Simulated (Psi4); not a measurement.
# SiH2O (oxosilane), step by step

Aim: a series of 15 runs (PBE-D3(BJ)/def2-SVP, UPBE-D3(BJ)/def2-SVP) of H2OSi and its partners. 

The calculation is run with Psi4 1.11.

### 1 The structure to begin with

SiH2O has 4 atoms, charge 0, and is taken as a singlet. As SMILES, `O=[SiH2]`. The coordinates come from a PBE0-D4/def2-TZVP relaxation.

Bond lengths: O1–Si2 1.516 Å, Si2–H3 1.485 Å, Si2–H4 1.486 Å. Angles: O1–Si2–H3 124.0°, O1–Si2–H4 124.0°, H3–Si2–H4 111.9°.

### 2 A single-point energy at PBE-D3(BJ)/def2-SVP (density fitting) (run 1)

The input, calc.inp:

```
memory 1600 mb

molecule m {
  0 1
  O
  Si 1 R2
  H 2 R3 1 A3
  H 2 R4 3 A4 1 D4

  R2 = 1.515752
  R3 = 1.485479
  A3 = 124.04596
  R4 = 1.485583
  A4 = 111.91136
  D4 = -179.99635
  symmetry c1
}

set basis def2-SVP

result = energy("pbe-d3bj")
```

On the command line:

```
$ psi4 calc.inp calc.out -n 1
```

calc.out, shortened:

```text
[...]
  Running in c1 symmetry.
[...]
  Nuclear repulsion =   52.484779902490381
[...]
  Multiplicity = 1
[...]
  Nalpha       = 12
  Nbeta        = 12
[...]
    Number of basis functions: 42
[...]
   @DF-RKS iter   1:  -365.20895631072568   -7.87894e-02   1.98520e-02 ADIIS/DIIS
[...]
   @DF-RKS iter   9:  -365.51231321681161   -3.40026e-09   8.45897e-08 DIIS
[...]
    Orbital Energies [Eh]
    ---------------------
    Doubly Occupied:
       1A    -65.438423     2A    -18.727706     3A     -5.096445
       4A     -3.515524     5A     -3.508205     6A     -3.507772
       7A     -0.833069     8A     -0.471390     9A     -0.351675
      10A     -0.303159    11A     -0.285510    12A     -0.241461
[...]
  @DF-RKS Final Energy:  -365.51231321681161
   => Energetics <=
    Nuclear Repulsion Energy =             52.4847799024903807
    One-Electron Energy =                -610.1271420862457262
    Two-Electron Energy =                 222.1205229735827231
    DFT Exchange-Correlation Energy =     -29.9887745643306651
    Empirical Dispersion Energy =          -0.0016994423083269
    VV10 Nonlocal Energy =                  0.0000000000000000
    Total Energy =                       -365.5123132168116058
[...]
 Multipole Moments:
 ------------------------------------------------------------------------------------
     Multipole            Electronic (a.u.)      Nuclear  (a.u.)        Total (a.u.)
 ------------------------------------------------------------------------------------
 L = 1.  Multiply by 2.5417464519 to convert [e a0] to [Debye]
 Dipole X            :         -0.0000988            0.0000787           -0.0000201
 Dipole Y            :         -0.0001891            0.0001198           -0.0000693
 Dipole Z            :         -1.2981705            2.4851800            1.1870094
 Magnitude           :                                                    1.1870094
[...]
```

It took 7.2 s on 1 thread of AMD EPYC 7R43 (Zen 3), shared host; peak memory 0.3 GiB.

### 3 The distorted shape: the energy at PBE-D3(BJ)/def2-SVP (density fitting) (run 2)

The input, h2osi.dat:

```
memory 1600 mb

molecule {
  0 1
  O     -0.216223     0.210169     1.407847
  Si     0.060277    -0.193531    -0.026753
  H      0.439900    -1.346000    -0.376200
  H     -0.083023     0.719369    -1.189953
  units angstrom
  symmetry c1
}

set basis def2-SVP

E = energy("pbe-d3bj")
print_variables()
```

On the command line:

```
$ psi4 -i h2osi.dat -o h2osi.out -n 1
```

h2osi.out, shortened:

```text
[...]
  Running in c1 symmetry.
[...]
  Nuclear repulsion =   53.507847032157116
[...]
  Multiplicity = 1
[...]
  Nalpha       = 12
  Nbeta        = 12
[...]
    Number of basis functions: 42
[...]
   @DF-RKS iter   1:  -365.18653596556032   -1.87153e-02   1.97028e-02 DIIS/ADIIS
[...]
   @DF-RKS iter   9:  -365.48585710542284   -4.63911e-09   2.22215e-07 DIIS
[...]
    Orbital Energies [Eh]
    ---------------------
    Doubly Occupied:
       1A    -65.421881     2A    -18.723600     3A     -5.087392
       4A     -3.505862     5A     -3.498909     6A     -3.498243
       7A     -0.829741     8A     -0.491266     9A     -0.359553
      10A     -0.299891    11A     -0.282890    12A     -0.238346
[...]
  @DF-RKS Final Energy:  -365.48585710542284
   => Energetics <=
    Nuclear Repulsion Energy =             53.5078470321571160
    One-Electron Energy =                -612.1629109359224685
    Two-Electron Energy =                 223.2217606794797575
    DFT Exchange-Correlation Energy =     -30.0508406278664637
    Empirical Dispersion Energy =          -0.0017132532707116
    VV10 Nonlocal Energy =                  0.0000000000000000
    Total Energy =                       -365.4858571054228378
[...]
 Multipole Moments:
 ------------------------------------------------------------------------------------
     Multipole            Electronic (a.u.)      Nuclear  (a.u.)        Total (a.u.)
 ------------------------------------------------------------------------------------
 L = 1.  Multiply by 2.5417464519 to convert [e a0] to [Debye]
 Dipole X            :         -0.1459774            0.3932394            0.2472621
 Dipole Y            :          0.0636199           -0.4796631           -0.4160432
 Dipole Z            :          1.1633174           -2.2969420           -1.1336245
 Magnitude           :                                                    1.2326131
[...]
```

Run time: 7.2 s. Hardware: 1 thread of AMD EPYC 7R43 (Zen 3), shared host; peak memory 0.3 GiB.

Runs 3 to 8 aren't shown in full; the table further down has their settings and results.

### 4 The distorted shape: a single-point energy at UPBE-D3(BJ)/def2-SVP (density fitting) (run 9)

The input, h2osi.xyz:

```xyz
4
H2OSi
O     -0.640491     1.498174     1.798390
Si    -0.363991     1.094474     0.363790
H      0.439900    -1.346000    -0.376200
H     -0.507291     2.007374    -0.799410
```

The input, run.py:

```python
import psi4

psi4.set_memory(1600000000)
psi4.set_num_threads(1)
psi4.core.set_output_file('psi4.out', False)

with open('h2osi.xyz') as f:
    atoms = ''.join(f.readlines()[2:])
mol = psi4.geometry('0 1\n' + atoms + 'symmetry c1')

psi4.set_options(dict(basis='def2-SVP', reference='uks', guess_mix=True))

psi4.set_options({'reference': 'uhf', 'stability_analysis': 'follow', 'max_attempts': 5})
psi4.energy('scf')
psi4.set_options({'reference': 'uks', 'stability_analysis': 'none', 'guess': 'read', 'guess_mix': False})

result, w = psi4.energy('pbe-d3bj', return_wfn=True)
print(f'total energy {result:.8f} hartree = {result * 27.211386:.5f} eV')
```

On the command line:

```
$ python run.py
```

psi4.out, shortened:

```text
[...]
  Running in c1 symmetry.
[...]
  Nuclear repulsion =   49.738814311067316
[...]
  Multiplicity = 1
[...]
  Nalpha       = 12
  Nbeta        = 12
[...]
    Number of basis functions: 42
[...]
   @DF-UHF iter   1:  -364.47782881259076   -7.67902e-01   1.34635e-02 DIIS/ADIIS
[...]
   @DF-UKS iter  12:  -365.40933238914141   -1.79667e-07   2.02925e-07 DIIS
[...]
   @S^2 Observed:                7.791992436E-02
[...]
    Orbital Energies [Eh]
    ---------------------
    Alpha Occupied:
       1A    -65.473911     2A    -18.759835     3A     -5.128317
       4A     -3.546425     5A     -3.541992     6A     -3.539520
       7A     -0.861556     8A     -0.468667     9A     -0.342232
      10A     -0.307979    11A     -0.300545    12A     -0.233917
    Alpha Virtual:
      13A     -0.146882    14A     -0.117791    15A      0.002428
      16A      0.061146    17A      0.150433    18A      0.305775
      19A      0.339378    20A      0.357785    21A      0.383607
      22A      0.408913    23A      0.452989    24A      0.453270
      25A      0.509358    26A      0.705661    27A      0.763836
[...]
  @DF-UKS Final Energy:  -365.40933238914141
   => Energetics <=
    Nuclear Repulsion Energy =             49.7388143110673155
    One-Electron Energy =                -604.0919431852958041
    Two-Electron Energy =                 218.7859475569381971
    DFT Exchange-Correlation Energy =     -29.8403330276215684
    Empirical Dispersion Energy =          -0.0018180442295769
    VV10 Nonlocal Energy =                  0.0000000000000000
    Total Energy =                       -365.4093323891414116
[...]
 Multipole Moments:
 ------------------------------------------------------------------------------------
     Multipole            Electronic (a.u.)      Nuclear  (a.u.)        Total (a.u.)
 ------------------------------------------------------------------------------------
 L = 1.  Multiply by 2.5417464519 to convert [e a0] to [Debye]
 Dipole X            :         -0.7639727            0.7732973            0.0093247
 Dipole Y            :          1.9507690           -1.6334538            0.3173152
 Dipole Z            :          1.7021148           -2.6467891           -0.9446743
 Magnitude           :                                                    0.9965869
[...]
```

The script printed:

```text
total energy -365.40933239 hartree = -9943.29439 eV
```

It took 9 s on 1 thread of AMD EPYC 7R43 (Zen 3), shared host; peak memory 0.3 GiB.

Runs 10 to 14 aren't shown in full; the table further down has their settings and results.

(Part 1 of 2 ends here.)
